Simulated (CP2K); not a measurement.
# AM1 run of doublet CH5BOSi+

We compute a single-point energy of doublet CH5BOSi+. 

The calculation is run with CP2K 2026.2.

2 further runs of the same task are left out: 1 that didn't finish, 1 set aside as unsound or not needed.

**1. The molecule**

CH5BOSi+ has 9 atoms, charge +1, and is taken as a doublet. As SMILES of the parent species, `B[SiH2]C=O`. The shape is that of a PBE0-D4/def2-TZVP optimisation. That shape belongs to the parent species and isn't relaxed for this state.

Bond lengths: B1–Si2 2.006 Å, Si2–C3 1.933 Å, C3–O4 1.202 Å, B1–H5 1.196 Å, B1–H6 1.194 Å, Si2–H7 1.484 Å, Si2–H8 1.495 Å, C3–H9 1.118 Å. Some angles: B1–Si2–C3 108.4°, Si2–C3–O4 123.6°, B1–Si2–H7 117.0°, B1–Si2–H8 106.3°, C3–Si2–H7 108.9°, C3–Si2–H8 105.6°, Si2–B1–H5 119.1°, Si2–B1–H6 123.0°, Si2–C3–H9 116.8°, O4–C3–H9 119.6°.

**2. A single-point energy at AM1**

molecule.xyz

```xyz
9

B     -0.950100     0.850000    -1.073100
Si     0.610800    -0.206000    -0.386500
C      0.330600    -0.553700     1.494500
O      1.022800    -0.098400     2.365800
H     -2.057600     0.518200    -0.767000
H     -0.828800     1.799400    -1.786900
H      1.958100     0.387600    -0.570700
H      0.542000    -1.540900    -1.055900
H     -0.539200    -1.202400     1.762900
```

calc.inp

```
&GLOBAL
  PROJECT_NAME calc
  RUN_TYPE ENERGY
  PRINT_LEVEL MEDIUM
&END GLOBAL

&FORCE_EVAL
  METHOD Quickstep
  &DFT
    CHARGE 1
    MULTIPLICITY 2
    SPIN_POLARIZED T
    &QS
      METHOD AM1
      EPS_DEFAULT 1.0E-10
      &SE
        &COULOMB
          CUTOFF [angstrom] 50
          RC_RANGE [angstrom] 0
        &END COULOMB
        &EXCHANGE
          CUTOFF [angstrom] 50
          RC_RANGE [angstrom] 0
        &END EXCHANGE
      &END SE
    &END QS
    &POISSON
      PERIODIC NONE
      POISSON_SOLVER ANALYTIC
    &END POISSON
    &SCF
      SCF_GUESS ATOMIC
      EPS_SCF 1.0E-07
      MAX_SCF 80
      ADDED_MOS 4
      &DIAGONALIZATION
        ALGORITHM STANDARD
      &END DIAGONALIZATION
      &MIXING
        METHOD DIRECT_P_MIXING
        ALPHA 0.4
      &END MIXING
    &END SCF
    &PRINT
      &MOMENTS
        PERIODIC F
        REFERENCE COM
        MAX_MOMENT 1
      &END MOMENTS
      &MO ON
        ENERGIES T
        OCCUPATION_NUMBERS T
        NDIGITS 6
        &EACH
          QS_SCF 0
        &END EACH
        ADD_LAST NUMERIC
      &END MO
      &HIRSHFELD OFF
      &END HIRSHFELD
    &END PRINT
  &END DFT
  &SUBSYS
    &CELL
      ABC [angstrom] 20 19.3 20.2
      PERIODIC NONE
    &END CELL
    &TOPOLOGY
      COORD_FILE_NAME molecule.xyz
      COORD_FILE_FORMAT XYZ
      &CENTER_COORDINATES
      &END CENTER_COORDINATES
    &END TOPOLOGY
  &END SUBSYS
&END FORCE_EVAL
```

On the command line:

```
$ OMP_NUM_THREADS=1 cp2k.psmp calc.inp > calc.out
```

The log of the run:

```text
CP2K| version string:                                       CP2K version 2026.2
 CP2K| Input file name                                                  calc.inp

 GLOBAL| Basis set file name                                           BASIS_SET
 GLOBAL| Potential file name                                           POTENTIAL
 GLOBAL| Coordinate file name                                       molecule.xyz
 GLOBAL| Method name                                                        CP2K
 GLOBAL| Project name                                                       calc
 GLOBAL| Run type                                                         ENERGY
 GLOBAL| FFT library                                                       FFTW3
 GLOBAL| Diagonalization library                                       ScaLAPACK
 GLOBAL| Global print level                                               MEDIUM
 GLOBAL| Total number of message passing processes                             1
 GLOBAL| Number of threads for this process                                    1
 GLOBAL| CPU model name                     Intel(R) Xeon(R) Processor @ 2.70GHz

 CELL| Volume [angstrom^3]:                                          7797.200000
 CELL| Vector a [angstrom]:      20.000     0.000     0.000   |a| =    20.000000
 CELL| Vector b [angstrom]:       0.000    19.300     0.000   |b| =    19.300000
 CELL| Vector c [angstrom]:       0.000     0.000    20.200   |c| =    20.200000
 CELL| Angle (b,c), alpha [degree]:                                    90.000000
 CELL| Angle (a,c), beta  [degree]:                                    90.000000
 CELL| Angle (a,b), gamma [degree]:                                    90.000000
 CELL| Numerically orthorhombic:                                             YES
 CELL| Periodicity                                                          NONE

 GENERATE|  Preliminary Number of Bonds generated:                             0
 GENERATE|  Achieved consistency in connectivity generation.

                                   2008 - 2015

 SEMIEMPIRICAL|                             Coulomb Integral cutoff/taper values
 SEMIEMPIRICAL| Cutoff [a.u.]                                             94.486
 SEMIEMPIRICAL| Taper  [a.u.]                                             94.486
 SEMIEMPIRICAL| Range  [a.u.]                                              0.000

 SEMIEMPIRICAL|                            Exchange Integral cutoff/taper values
 SEMIEMPIRICAL| Cutoff [a.u.]                                             94.486
 SEMIEMPIRICAL| Taper  [a.u.]                                             94.486
 SEMIEMPIRICAL| Range  [a.u.]                                              0.000

 ATOMIC KIND INFORMATION

  1. Atomic kind: B                                     Number of atoms:       1

     Orbital Basis Set                                              Boron_STO-6G

       Number of orbital shell sets:                                           2
       Number of orbital shells:                                               2
       Number of primitive Cartesian functions:                               12
       Number of Cartesian basis functions:                                    4
       Number of spherical basis functions:                                    4
       Norm type:                                                              2

     AE Potential information for                                          Boron
       Gaussian exponent of the core charge distribution:               2.974420
       Electronic configuration (s p d ...):                       2   1   0   0

  2. Atomic kind: Si                                    Number of atoms:       1

     Orbital Basis Set                                            Silicon_STO-6G

       Number of orbital shell sets:                                           2
       Number of orbital shells:                                               2
       Number of primitive Cartesian functions:                               12
       Number of Cartesian basis functions:                                    4
       Number of spherical basis functions:                                    4
       Norm type:                                                              2

     AE Potential information for                                        Silicon
       Gaussian exponent of the core charge distribution:               1.623245
       Electronic configuration (s p d ...):                       2   2   0   0

  3. Atomic kind: C                                     Number of atoms:       1

     Orbital Basis Set                                             Carbon_STO-6G

       Number of orbital shell sets:                                           2
       Number of orbital shells:                                               2
       Number of primitive Cartesian functions:                               12
       Number of Cartesian basis functions:                                    4
       Number of spherical basis functions:                                    4
       Norm type:                                                              2

     AE Potential information for                                         Carbon
       Gaussian exponent of the core charge distribution:               3.373250
       Electronic configuration (s p d ...):                       2   2   0   0

  4. Atomic kind: O                                     Number of atoms:       1

     Orbital Basis Set                                             Oxygen_STO-6G

[... 100 lines left out ...]
  Step     Update method      Time    Convergence         Total energy    Change
[... 32 lines left out ...]
  *** SCF run converged in    30 steps ***

  Core-core repulsion energy [eV]:                           1113.87654891131820
  Core Hamiltonian energy [eV]:                              -992.94908502866474
  Two-electron integral energy [eV]:                        -1560.36856887478893
  Electronic energy [eV]:                                   -1773.13336946605932

  Total energy [eV]:                                         -659.25682055474101

  Atomic reference energy [eV]:                               668.49119493163244
  Heat of formation [kcal/mol]:                               212.94974888793703

 MO| ALPHA EIGENVALUES AND OCCUPATION NUMBERS
 MO|
 MO|  Index      Eigenvalue [a.u.]        Eigenvalue [eV]             Occupation
 MO|      1              -1.785854             -48.595560               1.000000
 MO|      2              -1.182585             -32.179767               1.000000
 MO|      3              -0.967024             -26.314054               1.000000
[... 11 lines of this table left out ...]
 MO|     15              -0.146559              -3.988071               0.000000
 MO| Sum:                                                              11.000000
 MO| E(Fermi):           -0.571238 a.u.        -15.544171 eV
 MO| Band gap:            0.318110 a.u.          8.656217 eV

 MO| BETA EIGENVALUES AND OCCUPATION NUMBERS
 MO|
 MO|  Index      Eigenvalue [a.u.]        Eigenvalue [eV]             Occupation
 MO|      1              -1.729908             -47.073186               1.000000
 MO|      2              -1.142901             -31.099905               1.000000
 MO|      3              -0.965340             -26.268240               1.000000
[... 10 lines of this table left out ...]
 MO|     14              -0.152424              -4.147668               0.000000
 MO| Sum:                                                              10.000000
 MO| E(Fermi):           -0.571064 a.u.        -15.539441 eV
 MO| Band gap:            0.252640 a.u.          6.874694 eV

 POPULATION ANALYSIS

 # Atom  Element  Kind  Atomic population (alpha,beta)   Net charge  Spin moment
      1     B        1           1.395573     1.391796     0.212631     0.003777
      2     Si       2           1.773912     1.651103     0.574985     0.122808
      3     C        3           2.034702     1.995681    -0.030383     0.039021
[... 5 lines of this table left out ...]
      9     H        5           0.447563     0.269174     0.283263     0.178389
 # Total charge and spin        11.000000    10.000000     1.000000

 SE_DIPOLE| Dipole type                                             non-periodic
 SE_DIPOLE| Moment [a.u.]           0.54646798       0.60208484      -0.50770741
 SE_DIPOLE| Moment [Debye]          1.38898293       1.53034687      -1.29046340
 SE_DIPOLE| Derivative [a.u.]       0.00000000       0.00000000       0.00000000

 ENERGY| Total FORCE_EVAL ( QS ) energy [hartree]            -24.227243422458283

 MEMORY| Estimated peak process memory [MiB]                                 187

 -------------------------------------------------------------------------------
 ----                             MULTIGRID INFO                            ----
 -------------------------------------------------------------------------------
 total grid count     :          2970              cutoff [a.u.]            1.00

 -------------------------------------------------------------------------------
 -                                                                             -
 -                                T I M I N G                                  -
 -                                                                             -
 -------------------------------------------------------------------------------
 SUBROUTINE                       CALLS  ASD         SELF TIME        TOTAL TIME
                                MAXIMUM       AVERAGE  MAXIMUM  AVERAGE  MAXIMUM
 CP2K                                 1  1.0    0.005    0.005    0.115    0.115
 qs_energies                          1  2.0    0.000    0.000    0.100    0.100
 scf_env_do_scf                       1  3.0    0.000    0.000    0.098    0.098
 scf_env_do_scf_inner_loop           30  4.0    0.002    0.002    0.098    0.098
 qs_scf_new_mos                      30  5.0    0.001    0.001    0.073    0.073
 calculate_dm_sparse                 60  6.0    0.000    0.000    0.043    0.043
 cp_dbcsr_plus_fm_fm_t               60  7.0    0.001    0.001    0.042    0.042
 dbcsr_multiply_generic              60  8.0    0.002    0.002    0.032    0.032
 qs_ks_update_qs_env                 30  5.0    0.000    0.000    0.019    0.019
 rebuild_ks_matrix                   30  6.0    0.000    0.000    0.017    0.017
 build_se_fock_matrix                30  7.0    0.001    0.001    0.017    0.017
 make_m2s                           120  9.0    0.001    0.001    0.016    0.016
 build_fock_matrix_coulomb           30  8.0    0.003    0.003    0.014    0.014
 dbcsr_complete_redistribute        180  8.3    0.005    0.005    0.013    0.013
 copy_dbcsr_to_fm                    60  6.0    0.001    0.001    0.012    0.012
 -------------------------------------------------------------------------------

 -------------------------------------------------------------------------------
```

It took 1.2 s on 1 thread of Intel Xeon at 2.70GHz, shared host; peak memory 0.19 GiB.

**3. Summary of results**

Level: AM1.

| quantity | value |
| --- | --- |
| total energy | -24.22724 Eh |
| HOMO energy (highest over α and β) | -15.54 eV |
| LUMO energy (lowest over α and β) | -8.66 eV |
| heat of formation | 212.9 kcal/mol |
